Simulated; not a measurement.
# interstitial Li in Si: molecular dynamics, part 3 of 3

The plan is to see whether the interstitial stays in its void or moves on. The start is relaxed first. Runs: 210 steps of 1 fs under a Nosé-Hoover thermostat at 1500 K; 150 steps of 1 fs under a Langevin thermostat at 2100 K. The host cell (diamond) has 16 atoms; the extra atom is the last.

DFT PBE+D3(BJ), plane waves, PAW, scalar-relativistic, collinear spin. The steps go on from the part before.

### Step 11. Frames from the trajectory

Positions (Å) and forces (eV/Å):

```xyz
17
Lattice="0.000 5.430 5.430 5.430 0.000 5.430 5.430 5.430 0.000" Properties=species:S:1:pos:R:3:forces:R:3 pbc="T T T" time_fs=25.0 T=1294 dE=1.5746
Si   -0.066    0.057    0.042    0.162    0.784   -1.389
Si    1.377    1.406    1.236   -0.516    1.431    0.163
Si    3.061    2.791   -0.026   -1.509   -0.517    0.512
Si    4.154    4.260    1.443   -0.980   -0.814    1.671
Si    2.582   -0.248    2.246    0.378    0.604    0.803
Si    4.081    1.040    3.573   -0.379   -0.009    2.225
Si    5.450    2.720    2.942   -0.385    0.442   -2.169
Si    6.845    4.067    4.119    2.115   -0.928   -0.846
Si   -0.245    2.563    2.902    2.672    1.293   -1.572
Si    1.281    4.049    4.290   -0.182   -0.979   -0.898
Si    2.408    5.524    2.818    0.091   -1.964   -1.144
Si    3.927    6.538    4.024    1.758   -0.210    2.346
Si    2.973    2.630    5.264   -0.870   -0.933   -1.444
Si    4.259    3.965    6.528    0.645    0.036    1.232
Si    5.777    5.334    5.414   -2.577    2.716    1.481
Si    6.884    6.982    6.749   -1.059   -0.533   -0.765
Li    8.105    8.263    8.208    0.637   -0.419   -0.207
17
Lattice="0.000 5.430 5.430 5.430 0.000 5.430 5.430 5.430 0.000" Properties=species:S:1:pos:R:3:forces:R:3 pbc="T T T" time_fs=50.0 T=2072 dE=1.3812
Si   -0.207    0.241   -0.182    0.814   -1.724    2.812
Si    1.264    1.415    1.192    1.560    0.005   -0.286
Si    3.016    2.772   -0.009   -1.639   -0.304    0.555
Si    4.030    4.211    1.490    0.052    1.171   -0.777
Si    2.754   -0.308    2.233   -0.764    1.450   -0.016
Si    3.957    1.025    3.716   -1.367    2.698   -0.649
Si    5.315    2.841    2.794    0.597   -1.766   -0.551
Si    7.085    3.948    3.862   -1.181    0.548    1.583
Si    0.130    2.786    2.677    0.759   -1.858    2.741
Si    1.215    4.168    4.290    1.186   -1.113   -0.497
Si    2.528    5.484    2.838    0.563   -1.273    0.513
Si    4.192    6.637    4.271   -0.787    1.369   -2.466
Si    2.773    2.526    5.423   -0.147    0.285   -1.521
Si    4.401    3.899    6.693   -1.325    0.846   -2.638
Si    5.616    5.419    5.365    0.581   -3.350   -1.257
Si    6.643    6.694    6.722    0.388    2.095    1.787
Li    8.305    7.718    7.827    0.707    0.920    0.668
17
Lattice="0.000 5.430 5.430 5.430 0.000 5.430 5.430 5.430 0.000" Properties=species:S:1:pos:R:3:forces:R:3 pbc="T T T" time_fs=75.0 T=1289 dE=1.6414
Si   -0.222    0.169   -0.021   -0.966   -0.412   -0.884
Si    1.136    1.489    1.224    0.728   -1.095    1.102
Si    2.734    2.519    0.107    1.586    1.208   -1.393
Si    3.945    4.151    1.363    0.118   -0.572   -0.266
Si    2.758   -0.099    2.152   -0.065   -0.825    0.453
Si    3.718    1.296    3.800    0.953   -1.071   -0.173
Si    5.181    2.675    2.674    0.888    1.526    0.978
Si    7.166    3.937    3.935   -1.032   -0.253   -1.141
Si    0.489    2.931    2.847   -2.950   -1.810   -1.638
Si    1.381    4.265    4.267    1.021    0.873    1.851
Si    2.808    5.418    2.900   -0.821    0.990   -0.704
Si    4.339    6.808    4.088    0.701   -0.368    1.358
Si    2.509    2.458    5.291   -0.621    0.989    1.120
Si    4.376    3.729    6.371   -0.939    0.548    0.921
Si    5.585    5.101    5.147    1.075    2.123    0.202
Si    6.530    6.770    6.933    1.262   -2.054   -1.546
Li    8.870    7.677    7.699   -0.938    0.204   -0.239
17
Lattice="0.000 5.430 5.430 5.430 0.000 5.430 5.430 5.430 0.000" Properties=species:S:1:pos:R:3:forces:R:3 pbc="T T T" time_fs=100.0 T=1525 dE=2.0711
Si   -0.259    0.113    0.001   -0.629    0.792   -1.133
Si    1.167    1.338    1.334   -0.009    1.093   -0.240
Si    2.805    2.422   -0.014    0.498    0.864    0.015
Si    3.936    4.151    1.284    0.618   -2.230    0.741
Si    2.744   -0.061    2.069    1.197   -1.819    1.413
Si    3.509    1.325    3.955    1.942   -0.783   -0.676
Si    5.317    2.562    2.823   -0.976    0.292   -1.004
Si    7.144    3.773    3.777    0.846   -0.669   -1.440
Si    0.383    2.992    2.826   -0.449    0.154   -0.164
Si    1.630    4.545    4.426   -0.944   -1.096   -0.300
Si    2.922    5.542    2.768   -0.456   -0.761    0.615
Si    4.613    6.855    4.169   -0.467   -0.581   -0.199
Si    2.089    2.424    5.380    1.090    1.577   -0.822
Si    4.306    3.684    6.279   -0.414    1.005    0.462
Si    5.815    4.973    5.033   -1.559    1.641    1.436
Si    6.532    6.447    6.803   -0.195   -0.496    1.176
Li    8.763    7.571    7.587   -0.093    1.017    0.119
17
Lattice="0.000 5.430 5.430 5.430 0.000 5.430 5.430 5.430 0.000" Properties=species:S:1:pos:R:3:forces:R:3 pbc="T T T" time_fs=125.0 T=1305 dE=3.3586
Si   -0.328    0.193   -0.164    1.040   -1.936    3.101
Si    1.200    1.285    1.285    1.084    0.387    0.213
Si    2.934    2.381   -0.119   -2.150    0.996    0.475
Si    3.931    3.927    1.357    0.650    0.809   -0.046
Si    2.934   -0.330    2.209   -1.097    1.419    0.300
Si    3.664    1.231    4.101   -1.969    1.031   -2.175
Si    5.213    2.472    2.833   -1.127   -0.365   -1.507
Si    6.975    3.677    3.504    0.878    0.765    2.541
Si    0.105    3.061    2.767    1.177   -0.629    0.049
Si    1.528    4.605    4.482    0.295   -0.127   -2.066
Si    2.986    5.719    2.735   -0.033   -1.762    0.855
Si    4.782    6.914    4.413   -0.835    1.223   -2.232
Si    1.958    2.495    5.311    0.656   -0.583   -0.372
Si    4.290    3.724    6.292    0.251    0.858   -0.928
Si    5.813    5.142    5.090    0.501   -2.607    0.113
Si    6.453    6.315    6.926    0.710    1.057    0.769
Li    8.368    7.923    7.447   -0.032   -0.535    0.909
17
Lattice="0.000 5.430 5.430 5.430 0.000 5.430 5.430 5.430 0.000" Properties=species:S:1:pos:R:3:forces:R:3 pbc="T T T" time_fs=150.0 T=1691 dE=2.8201
Si   -0.452   -0.027    0.146    1.773    1.811   -1.684
Si    1.341    1.232    1.260   -0.448   -0.224    0.734
Si    2.787    2.434   -0.100   -0.083    0.837   -0.548
Si    4.019    3.853    1.416   -2.149    0.861   -1.125
Si    2.924   -0.292    2.423   -0.912    0.691   -0.716
Si    3.581    1.345    4.004   -0.733   -1.226    1.710
Si    5.004    2.371    2.615    2.351   -0.385    1.265
Si    6.806    3.740    3.624    0.301   -0.601    1.056
Si    0.055    3.028    2.638    0.997   -0.431   -0.731
Si    1.341    4.609    3.992   -1.419   -1.038    0.452
Si    3.036    5.566    2.808    0.882    0.356    0.519
Si    4.844    7.061    4.376   -0.790   -0.596   -0.168
Si    1.825    2.583    5.251    0.672   -0.144   -0.609
Si    4.163    3.746    6.240   -0.834    0.203    0.300
Si    5.788    4.990    5.158   -0.709    1.730    1.436
Si    6.599    6.420    7.133   -0.630   -1.842   -2.113
Li    7.948    8.085    7.523    1.730   -0.003    0.222
```

On run 2: Against a set 2100 K the second half averages 1425 K with a spread of 123 K (in equilibrium 17 atoms would scatter by about 416 K, over a far longer run); 157 meV/atom has gone into potential energy, and a thermostat that acts over some 100 fs has not made it up in 150 fs. The atom that moves most swings out by 1.31 Å (the median distance to the nearest neighbour, bonds to H left out, is 2.27 Å), and none ends a neighbour distance from its start. The interstitial Li17 strays up to 1.22 Å from where this run began and ends 0.88 Å from it (the host's drift taken out).

### Step 12. Results

The summary covers parts 1 to 3.

| quantity | value |
| --- | --- |
| relaxation of the start | 8 moves, 0.896 eV lower |
| run 1: length | 210 steps of 1 fs |
| run 1: temperature, first and last step | 1500 and 1003 K |
| run 1: temperature, second half | mean 899 K, from 691 to 1067 K |
| run 1: potential energy, second half | +101 meV/atom from this run's first step |
| run 1: largest change of the conserved energy | 0.13 meV/atom |
| run 1: mean square displacement, second half | Si 0.076, Li 0.063 Å² |
| run 2: length | 150 steps of 1 fs |
| run 2: temperature, first and last step | 1976 and 1691 K |
| run 2: temperature, second half | mean 1425 K, from 1191 to 1692 K |
| run 2: potential energy, second half | +157 meV/atom from this run's first step |
| run 2: mean square displacement, second half | Li 1.1, Si 0.418 Å² |

Mean temperatures of the second halves: 899 K, 1425 K. In the last run: the interstitial Li17 strays up to 1.22 Å from where this run began and ends 0.88 Å from it (the host's drift taken out). Averages from a run of 150 fs with 17 atoms are rough. The settings are cheap ones for dynamics (low accuracy level or one k-point).

Wall times with 17 atoms in the input: PBE-D3(BJ) relaxation, 1.8 min; PBE-D3(BJ) dynamics run (2 runs), 14 to 26 min each. They ran on one thread of Intel Xeon Platinum 8488C (Sapphire Rapids). Launch command: `dft run input.yaml --threads 1 --pin off --max-ram 3072MiB --backend cpu --events-out ev --progress --plain --runs-dir out`. Each time covers all that its run computed. The machines were shared, and the program was a development build.
